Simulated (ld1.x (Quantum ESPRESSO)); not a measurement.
# Hafnium: generating and testing a TM potential, part 2 of 2

Do these settings give a usable potential? It is generated, then checked for transferability, scattering, ghosts and hardness.

ld1.x (Quantum ESPRESSO) 7.5; LDA (PW92), scalar-relativistic. Earlier steps stand in the parts before.

## Step 3: Configuration tests

Input file Hf.test.in:

```
 &input
   title='Hf', zed=72., rel=1, dft='PW', iswitch=2,
   config='[Xe] 4f14 5d1 6s0 6p0'
 /
 &test
   file_pseudo='Hf.UPF', nconf=10,
   configts(1)='4f14 5d1 6s0 6p0',
   configts(2)='4f14 5d2 6s2 6p0',
   configts(3)='4f14 5d2 6s1 6p0',
   configts(4)='4f14 5d2 6s0 6p0',
   configts(5)='4f14 5d2 6s0 6p2',
   configts(6)='4f14 5d3 6s0 6p0',
   configts(7)='4f14 5d2 6s1 6p1',
   configts(8)='4f14 5d1 6s2 6p0',
   configts(9)='4f14 5d1 6s0 6p0', lsdts(9)=1,
   configts(10)='4f14 5d2 6s2 6p0', lsdts(10)=1
 /
```

The run is started by

```bash
ld1.x < Hf.test.in > Hf.test.out
```

Hf.test.out, the pseudopotential blocks, each with the warnings that came before it:

```text
     ---------------------- Testing the pseudopotential ----------------------

     Hf
     scalar relativistic calculation

     atomic number is 72.00   valence charge is 18.00
     dft =PW   lsd =0 sic =0 latt =0  beta=0.20 tr2=1.0E-14
     mesh =1271 r(mesh) =  99.31870 xmin = -7.00 dx = 0.01250

     n l     nl             e AE (Ry)        e PS (Ry)    De AE-PS (Ry)
     4 3     4F   1(14.00)       -3.27186       -3.27181       -0.00005
     3 2     5D   1( 1.00)       -2.01575       -2.01575        0.00000
     1 0     6S   1( 0.00)       -1.91941       -1.91941        0.00000
     2 1     6P   1( 0.00)       -1.41430       -1.41430       -0.00000

     eps = 5.8E-15  iter =  5

     Etot =  -30135.107137 Ry,  -15067.553568 Ha, -410009.019933 eV
     Etotps =  -316.503698 Ry,    -158.251849 Ha,   -4306.252184 eV

     Ekin =     715.909598 Ry,     357.954799 Ha,    9740.446289 eV
     Encl =    -958.845810 Ry,    -479.422905 Ha,  -13045.761848 eV
     Ehrt =     279.694725 Ry,     139.847363 Ha,    3805.440601 eV
     Ecxc =     -34.602453 Ry,     -17.301227 Ha,    -470.790360 eV
     Epseu=    -318.659757 Ry,    -159.329879 Ha,   -4335.586867 eV

     ---------------------- End of pseudopotential test ----------------------

     BEWARE! Errors in PS-KS equations
     Warning: n=1, l=0 expected 0 nodes, found 1
     Warning: n=2, l=1 expected 0 nodes, found 5
     Warning: n=3, l=2 expected 0 nodes, found 1
     ---------------------- Testing the pseudopotential ----------------------

     Hf
     scalar relativistic calculation

     atomic number is 72.00   valence charge is 18.00
     dft =PW   lsd =0 sic =0 latt =0  beta=0.20 tr2=1.0E-14
     mesh =1271 r(mesh) =  99.31870 xmin = -7.00 dx = 0.01250

     n l     nl             e AE (Ry)        e PS (Ry)    De AE-PS (Ry)
     4 3     4F   1(14.00)       -1.25196       -0.00000       -1.25196  !
     3 2     5D   1( 2.00)       -0.21095       -0.00000       -0.21095  !
     1 0     6S   1( 2.00)       -0.38671       -0.33039       -0.05632  !
     2 1     6P   1( 0.00)       -0.10768       -0.10768        0.00000

     eps = 2.6E-15  iter =139

     Etot =  -30138.398915 Ry,  -15069.199457 Ha, -410053.806855 eV
     Etotps =    -0.660777 Ry,      -0.330389 Ha,      -8.990336 eV
     dEtot_ae =      -3.291778 Ry
     dEtot_ps =     315.842920 Ry,   Delta E=    -319.134698 Ry

     Ekin =      -0.660777 Ry,      -0.330389 Ha,      -8.990336 eV
     Encl =       0.000000 Ry,       0.000000 Ha,       0.000000 eV
     Ehrt =       0.000000 Ry,       0.000000 Ha,       0.000000 eV
     Ecxc =       0.000000 Ry,       0.000000 Ha,       0.000000 eV

     ---------------------- End of pseudopotential test ----------------------

     ---------------------- Testing the pseudopotential ----------------------

     Hf
     scalar relativistic calculation

     atomic number is 72.00   valence charge is 18.00
     dft =PW   lsd =0 sic =0 latt =0  beta=0.20 tr2=1.0E-14
     mesh =1271 r(mesh) =  99.31870 xmin = -7.00 dx = 0.01250

     n l     nl             e AE (Ry)        e PS (Ry)    De AE-PS (Ry)
     4 3     4F   1(14.00)       -1.76886       -1.73789       -0.03097  !
     3 2     5D   1( 2.00)       -0.69686       -0.70698        0.01012  !
     1 0     6S   1( 1.00)       -0.82716       -0.84105        0.01390  !
     2 1     6P   1( 0.00)       -0.47902       -0.49458        0.01557  !

     eps = 9.8E-15  iter = 18

     Etot =  -30137.796913 Ry,  -15068.898456 Ha, -410045.616195 eV
     Etotps =  -319.214129 Ry,    -159.607065 Ha,   -4343.129486 eV
     dEtot_ae =      -2.689776 Ry
     dEtot_ps =      -2.710432 Ry,   Delta E=       0.020656 Ry

     Ekin =     715.360463 Ry,     357.680232 Ha,    9732.974937 eV
     Encl =    -986.544243 Ry,    -493.272121 Ha,  -13422.618221 eV
     Ehrt =     303.922152 Ry,     151.961076 Ha,    4135.071528 eV
     Ecxc =     -35.532344 Ry,     -17.766172 Ha,    -483.442162 eV
     Epseu=    -316.420158 Ry,    -158.210079 Ha,   -4305.115568 eV

     ---------------------- End of pseudopotential test ----------------------

     ---------------------- Testing the pseudopotential ----------------------

     Hf
     scalar relativistic calculation

     atomic number is 72.00   valence charge is 18.00
     dft =PW   lsd =0 sic =0 latt =0  beta=0.20 tr2=1.0E-14
     mesh =1271 r(mesh) =  99.31870 xmin = -7.00 dx = 0.01250

     n l     nl             e AE (Ry)        e PS (Ry)    De AE-PS (Ry)
     4 3     4F   1(14.00)       -2.37135       -2.34326       -0.02810  !
     3 2     5D   1( 2.00)       -1.25059       -1.26063        0.01005  !
     1 0     6S   1( 0.00)       -1.30776       -1.32035        0.01259  !
     2 1     6P   1( 0.00)       -0.89097       -0.90570        0.01473  !

     eps = 1.5E-15  iter = 10

     Etot =  -30136.731536 Ry,  -15068.365768 Ha, -410031.121014 eV
     Etotps =  -318.134403 Ry,    -159.067201 Ha,   -4328.439055 eV
     dEtot_ae =      -1.624399 Ry
     dEtot_ps =      -1.630705 Ry,   Delta E=       0.006305 Ry

     Ekin =     715.809874 Ry,     357.904937 Ha,    9739.089480 eV
     Encl =    -975.641676 Ry,    -487.820838 Ha,  -13274.281243 eV
     Ehrt =     293.991605 Ry,     146.995802 Ha,    3999.959553 eV
     Ecxc =     -35.168312 Ry,     -17.584156 Ha,    -478.489261 eV
     Epseu=    -317.125893 Ry,    -158.562947 Ha,   -4314.717583 eV

     ---------------------- End of pseudopotential test ----------------------

     ---------------------- Testing the pseudopotential ----------------------

     Hf
     scalar relativistic calculation

     atomic number is 72.00   valence charge is 18.00
     dft =PW   lsd =0 sic =0 latt =0  beta=0.20 tr2=1.0E-14
     mesh =1271 r(mesh) =  99.31870 xmin = -7.00 dx = 0.01250

     n l     nl             e AE (Ry)        e PS (Ry)    De AE-PS (Ry)
     4 3     4F   1(14.00)       -1.46208       -1.44535       -0.01673  !
     3 2     5D   1( 2.00)       -0.38133       -0.38776        0.00644  !
     1 0     6S   1( 0.00)       -0.51360       -0.52072        0.00712  !
     2 1     6P   1( 2.00)       -0.19883       -0.20593        0.00709  !

     eps = 5.7E-15  iter = 13

     Etot =  -30137.805780 Ry,  -15068.902890 Ha, -410045.736842 eV
     Etotps =  -319.234964 Ry,    -159.617482 Ha,   -4343.412951 eV
     dEtot_ae =      -2.698643 Ry
     dEtot_ps =      -2.731266 Ry,   Delta E=       0.032623 Ry

     Ekin =     716.221502 Ry,     358.110751 Ha,    9744.689964 eV
     Encl =    -991.766914 Ry,    -495.883457 Ha,  -13493.676281 eV
     Ehrt =     309.153528 Ry,     154.576764 Ha,    4206.248032 eV
     Ecxc =     -35.692843 Ry,     -17.846421 Ha,    -485.625863 eV
     Epseu=    -317.150237 Ry,    -158.575119 Ha,   -4315.048803 eV

     ---------------------- End of pseudopotential test ----------------------

     ---------------------- Testing the pseudopotential ----------------------

     Hf
     scalar relativistic calculation

     atomic number is 72.00   valence charge is 18.00
     dft =PW   lsd =0 sic =0 latt =0  beta=0.20 tr2=1.0E-14
     mesh =1271 r(mesh) =  99.31870 xmin = -7.00 dx = 0.01250

     n l     nl             e AE (Ry)        e PS (Ry)    De AE-PS (Ry)
     4 3     4F   1(14.00)       -1.62094       -1.57253       -0.04842  !
     3 2     5D   1( 3.00)       -0.60535       -0.61636        0.01102  !
     1 0     6S   1( 0.00)       -0.77223       -0.77223        0.00000
     2 1     6P   1( 0.00)       -0.44363       -0.46066        0.01703  !

     eps = 1.9E-15  iter = 12

     Etot =  -30137.647773 Ry,  -15068.823886 Ha, -410043.587043 eV
     Etotps =  -319.061859 Ry,    -159.530930 Ha,   -4341.057741 eV
     dEtot_ae =      -2.540636 Ry
     dEtot_ps =      -2.558161 Ry,   Delta E=       0.017525 Ry

     Ekin =     715.916667 Ry,     357.958334 Ha,    9740.542477 eV
     Encl =    -989.516622 Ry,    -494.758311 Ha,  -13463.059503 eV
     Ehrt =     306.530080 Ry,     153.265040 Ha,    4170.554205 eV
     Ecxc =     -35.658700 Ry,     -17.829350 Ha,    -485.161331 eV
     Epseu=    -316.333284 Ry,    -158.166642 Ha,   -4303.933589 eV

     ---------------------- End of pseudopotential test ----------------------

     BEWARE! Errors in PS-KS equations
     ---------------------- Testing the pseudopotential ----------------------

     Hf
     scalar relativistic calculation

     atomic number is 72.00   valence charge is 18.00
     dft =PW   lsd =0 sic =0 latt =0  beta=0.20 tr2=1.0E-14
     mesh =1271 r(mesh) =  99.31870 xmin = -7.00 dx = 0.01250

     n l     nl             e AE (Ry)        e PS (Ry)    De AE-PS (Ry)
     4 3     4F   1(14.00)       -1.36116       -0.00000       -1.36116  !
     3 2     5D   1( 2.00)       -0.30055       -0.00000       -0.30055  !
     1 0     6S   1( 1.00)       -0.45510       -0.99531        0.54021  !
     2 1     6P   1( 1.00)       -0.15845       -0.00000       -0.15845  !

     eps = 6.2E-15  iter = 85

     Etot =  -30138.111531 Ry,  -15069.055766 Ha, -410049.896802 eV
     Etotps =    -0.995312 Ry,      -0.497656 Ha,     -13.541907 eV
     dEtot_ae =      -3.004394 Ry
     dEtot_ps =     315.508386 Ry,   Delta E=    -318.512780 Ry

     Ekin =      -0.995312 Ry,      -0.497656 Ha,     -13.541907 eV
     Encl =       0.000000 Ry,       0.000000 Ha,       0.000000 eV
     Ehrt =       0.000000 Ry,       0.000000 Ha,       0.000000 eV
     Ecxc =       0.000000 Ry,       0.000000 Ha,       0.000000 eV

     ---------------------- End of pseudopotential test ----------------------

     ---------------------- Testing the pseudopotential ----------------------

     Hf
     scalar relativistic calculation

     atomic number is 72.00   valence charge is 18.00
     dft =PW   lsd =0 sic =0 latt =0  beta=0.20 tr2=1.0E-14
     mesh =1271 r(mesh) =  99.31870 xmin = -7.00 dx = 0.01250

     n l     nl             e AE (Ry)        e PS (Ry)    De AE-PS (Ry)
     4 3     4F   1(14.00)       -1.94260       -1.93492       -0.00768  !
     3 2     5D   1( 1.00)       -0.80465       -0.81337        0.00872  !
     1 0     6S   1( 2.00)       -0.88816       -0.90273        0.01456  !
     2 1     6P   1( 0.00)       -0.51746       -0.53068        0.01322  !

     eps = 8.7E-15  iter = 11

     Etot =  -30137.904408 Ry,  -15068.952204 Ha, -410047.078748 eV
     Etotps =  -319.326684 Ry,    -159.663342 Ha,   -4344.660867 eV
     dEtot_ae =      -2.797271 Ry
     dEtot_ps =      -2.822986 Ry,   Delta E=       0.025715 Ry

     Ekin =     714.877676 Ry,     357.438838 Ha,    9726.406284 eV
     Encl =    -982.960423 Ry,    -491.480211 Ha,  -13373.857862 eV
     Ehrt =     300.870735 Ry,     150.435368 Ha,    4093.554891 eV
     Ecxc =     -35.397938 Ry,     -17.698969 Ha,    -481.613485 eV
     Epseu=    -316.716734 Ry,    -158.358367 Ha,   -4309.150694 eV

     ---------------------- End of pseudopotential test ----------------------

     ---------------------- Testing the pseudopotential ----------------------

     Hf
     scalar relativistic calculation

     atomic number is 72.00   valence charge is 18.00
     dft =PW   lsd =1 sic =0 latt =0  beta=0.20 tr2=1.0E-14
     mesh =1271 r(mesh) =  99.31870 xmin = -7.00 dx = 0.01250

     n l     nl             e AE (Ry)        e PS (Ry)    De AE-PS (Ry)
     4 3     4F   1( 7.00)       -3.27505       -3.27382       -0.00123
     3 2     5D   1( 1.00)       -2.04172       -2.05953        0.01781  !
     1 0     6S   1( 0.00)       -1.94271       -1.95234        0.00963  !
     2 1     6P   1( 0.00)       -1.43134       -1.43686        0.00552  !
     4 3     4F   2( 7.00)       -3.26660       -3.25988       -0.00672  !
     3 2     5D   2( 0.00)       -1.98470       -1.95107       -0.03363  !
     1 0     6S   2( 0.00)       -1.88849       -1.86449       -0.02400  !
     2 1     6P   2( 0.00)       -1.39013       -1.37443       -0.01570  !

     eps = 9.1E-15  iter = 12

     Etot =  -30135.121293 Ry,  -15067.560646 Ha, -410009.212536 eV
     Etotps =  -316.530238 Ry,    -158.265119 Ha,   -4306.613279 eV
     dEtot_ae =      -0.014156 Ry
     dEtot_ps =      -0.026540 Ry,   Delta E=       0.012384 Ry

     Ekin =     716.000570 Ry,     358.000285 Ha,    9741.684032 eV
     Encl =    -958.957124 Ry,    -479.478562 Ha,  -13047.276343 eV
     Ehrt =     279.760535 Ry,     139.880268 Ha,    3806.335993 eV
     Ecxc =     -34.635856 Ry,     -17.317928 Ha,    -471.244823 eV
     Epseu=    -318.698364 Ry,    -159.349182 Ha,   -4336.112137 eV

     ---------------------- End of pseudopotential test ----------------------

     Warning: convergence not achieved
     ---------------------- Testing the pseudopotential ----------------------

     Hf
     scalar relativistic calculation

     atomic number is 72.00   valence charge is 18.00
     dft =PW   lsd =1 sic =0 latt =0  beta=0.20 tr2=1.0E-14
     mesh =1271 r(mesh) =  99.31870 xmin = -7.00 dx = 0.01250

     n l     nl             e AE (Ry)        e PS (Ry)    De AE-PS (Ry)
     4 3     4F   1( 7.00)       -1.24759       -1.72923        0.48164  !
     3 2     5D   1( 2.00)       -0.23758       -0.73761        0.50003  !
     1 0     6S   1( 1.00)       -0.40814       -1.59530        1.18716  !
     2 1     6P   1( 0.00)       -0.11781       -0.14612        0.02830  !
     4 3     4F   2( 7.00)       -1.23617       -1.71197        0.47580  !
     3 2     5D   2( 0.00)       -0.16818       -0.15324       -0.01494  !
     1 0     6S   2( 1.00)       -0.35398       -0.86050        0.50652  !
     2 1     6P   2( 0.00)       -0.09224       -0.11991        0.02767  !

     eps = 4.2E-01  iter =201

     Etot =  -30138.433544 Ry,  -15069.216772 Ha, -410054.278013 eV
     Etotps =  -309.506214 Ry,    -154.753107 Ha,   -4211.046562 eV
     dEtot_ae =      -3.326408 Ry
     dEtot_ps =       6.997484 Ry,   Delta E=     -10.323892 Ry

     Ekin =     723.858734 Ry,     361.929367 Ha,    9848.599803 eV
     Encl =    -973.754039 Ry,    -486.877020 Ha,  -13248.598634 eV
     Ehrt =     292.673371 Ry,     146.336685 Ha,    3982.024069 eV
     Ecxc =     -35.149844 Ry,     -17.574922 Ha,    -478.237992 eV
     Epseu=    -317.134436 Ry,    -158.567218 Ha,   -4314.833809 eV

     ---------------------- End of pseudopotential test ----------------------
```

3 tests gave no usable energy difference (4f14 5d2 6s2 6p0; 4f14 5d2 6s1 6p1).

The tests as a table, with energies relative to 4f14 5d1 6s0 6p0. Spin-polarised rows fill open shells by Hund's rule and count from the unpolarised reference.

```tsv
valence configuration	charge	ΔE all-electron (eV)	error AE − PS (meV)
4f14 5d2 6s1 6p0	+1	-36.596	+281
4f14 5d2 6s0 6p0	+2	-22.101	+86
4f14 5d2 6s0 6p2	0	-36.717	+444
4f14 5d3 6s0 6p0	+1	-34.567	+238
4f14 5d1 6s2 6p0	+1	-38.059	+350
4f14 5d1 6s0 6p0 (spin-polarised)	+3	-0.193	+168
```

## Step 4: Scattering by logarithmic derivatives

Taken from the files of the generation run. The phase is arctan(r·u′/u) with u = r·R, unwrapped, with energies in Ry. A pole is an energy at which the radial function vanishes at the test radius. The pseudo phase is shifted by a multiple of π to meet the all-electron one at the reference energy. Levels narrower than the energy grid can be missing from the poles. The last column is the largest difference on the grid between −1 and +1 Ry.

```tsv
channel	radius (bohr)	reference (Ry)	poles AE	poles PS	window around the reference with phases within 0.05 rad (Ry)	largest difference near zero (rad)
s	2.94	-1.92	-0.35	-4.79, -0.38	-4.7 to 1.4	0.023
p	2.94	-1.41	-4.57, 1.03	-0.71, 1.95	-4.2 to -1.2	3.057
d	2.94	-2.02	-1.64, 3.46	-1.64, 3.16	below 0.3	0.119
f	2.94	-3.27	-3.27, 1.34	-3.27, 1.37	below 3.2	0.019
```

Phases (rad) along the scan:

```tsv
E (Ry)	p AE	p PS	d AE	d PS
-5.00	1.319	-1.772	1.379	1.379
-4.48	-1.673	-1.792	1.360	1.360
-3.96	-1.779	-1.819	1.332	1.332
-3.44	-1.827	-1.856	1.288	1.287
-2.92	-1.888	-1.915	1.193	1.193
-2.40	-1.992	-2.019	0.755	0.755
-1.88	-2.232	-2.255	-1.389	-1.389
-1.36	-3.045	-3.046	-1.675	-1.676
-0.84	-4.135	-4.389	-1.802	-1.804
-0.32	-4.474	-7.211	-1.958	-1.965
0.20	-4.606	-7.609	-2.325	-2.365
0.72	-4.680	-7.728	-3.509	-3.628
1.24	-4.732	-7.794	-4.278	-4.324
1.76	-4.776	-7.840	-4.500	-4.526
2.28	-4.821	-7.878	-4.600	-4.621
2.80	-4.875	-7.912	-4.660	-4.680
3.32	-4.958	-7.950	-4.703	-4.726
3.84	-5.124	-7.997	-4.738	-4.769
4.36	-5.658	-8.070	-4.772	-4.818
4.88	-7.001	-8.219	-4.810	-4.892
```

## Step 5: Plane-wave convergence, by spherical Bessel functions

A separate test, outside the generator: the pseudo-atom's Hamiltonian at the reference potential is diagonalised in spherical Bessel functions j_l(qr) that vanish at 20 bohr, with q² up to the cutoff.

All-electron valence levels (Ry): 6s -1.9194, 6p -1.4143, 5d -2.0158, 4f -3.2719. The lowest levels of each channel (Ry) by cutoff; the last column sums, over occupied levels, occupation times the distance from the level at 400 Ry. A positive value at high cutoff is not a bound level.

```tsv
cutoff (Ry)	s #1	s #2	s #3	p #1	p #2	d #1	f #1	Σ f·Δε (mRy)
8	-8.6245	-1.8795	-0.8676	-1.5223	-1.1419	-1.7616	-0.6979	36217.8
25	-21.2724	-1.9182	-0.8891	-9.6664	-1.4141	-2.0134	-0.7289	35532.8
50	-25.9651	-3.3154	-1.9193	-13.8559	-1.4143	-2.0157	-0.7445	35311.2
100	-27.0391	-4.6860	-1.9194	-15.2198	-1.4143	-2.0158	-0.7694	34962.6
180	-27.0889	-4.8017	-1.9194	-15.2829	-1.4143	-2.0158	-1.2216	28632.8
400	-27.0892	-4.8027	-1.9194	-15.2834	-1.4143	-2.0158	-3.2668	0.0
```

The sum stays within 10 mRy only somewhere over 300 Ry and within 1 mRy only somewhere over 300 Ry. The sum leaves out empty levels, which can need more. Ghost test: ghost states, bound below the all-electron valence or empty levels of the same l: s at -368.6 eV, p at -207.9 eV, s at -65.3 eV.

## Step 6: Outcome

The summary covers parts 1 to 2.

| quantity | value |
| --- | --- |
| cutoffs for 10 and 1 mRy, occupied levels | over 300 Ry and over 300 Ry |
| bound ghosts | s at -368.57 eV, p at -207.94 eV, s at -65.34 eV |
| largest test error (AE − PS), unpolarised tests | +444 meV, for 4f14 5d2 6s0 6p2 (3 tests unsolved) |
| largest phase difference near zero energy, channels read | 3.057 rad |

It has a bound ghost (s, p), a state that the atom doesn't have, and that rules the file out. By total energies transferability is poor: the largest error is 444 meV on 36.7 eV, for 4f14 5d2 6s0 6p2. Of the tests 3 gave no usable energy difference, which is a warning in itself. It counts as very hard, with over 300 Ry needed at the looser tolerance. The slowest occupied level is 4f: taken alone it needs over 300 Ry to come within 1 mRy, against 30 Ry for 5d. Of the channels read, p scatters worst near zero energy, by up to 3.06 rad. A step near π is an extra or missing state, not a misfit of shape. The pseudo curves have poles with no partner nearby in the atom's: s at -4.79 Ry, p at -0.71 Ry.

Run time: the calculation behind this took 6.6 s of wall time on one thread of Intel Xeon Platinum 8375C. The machine was shared with other jobs.
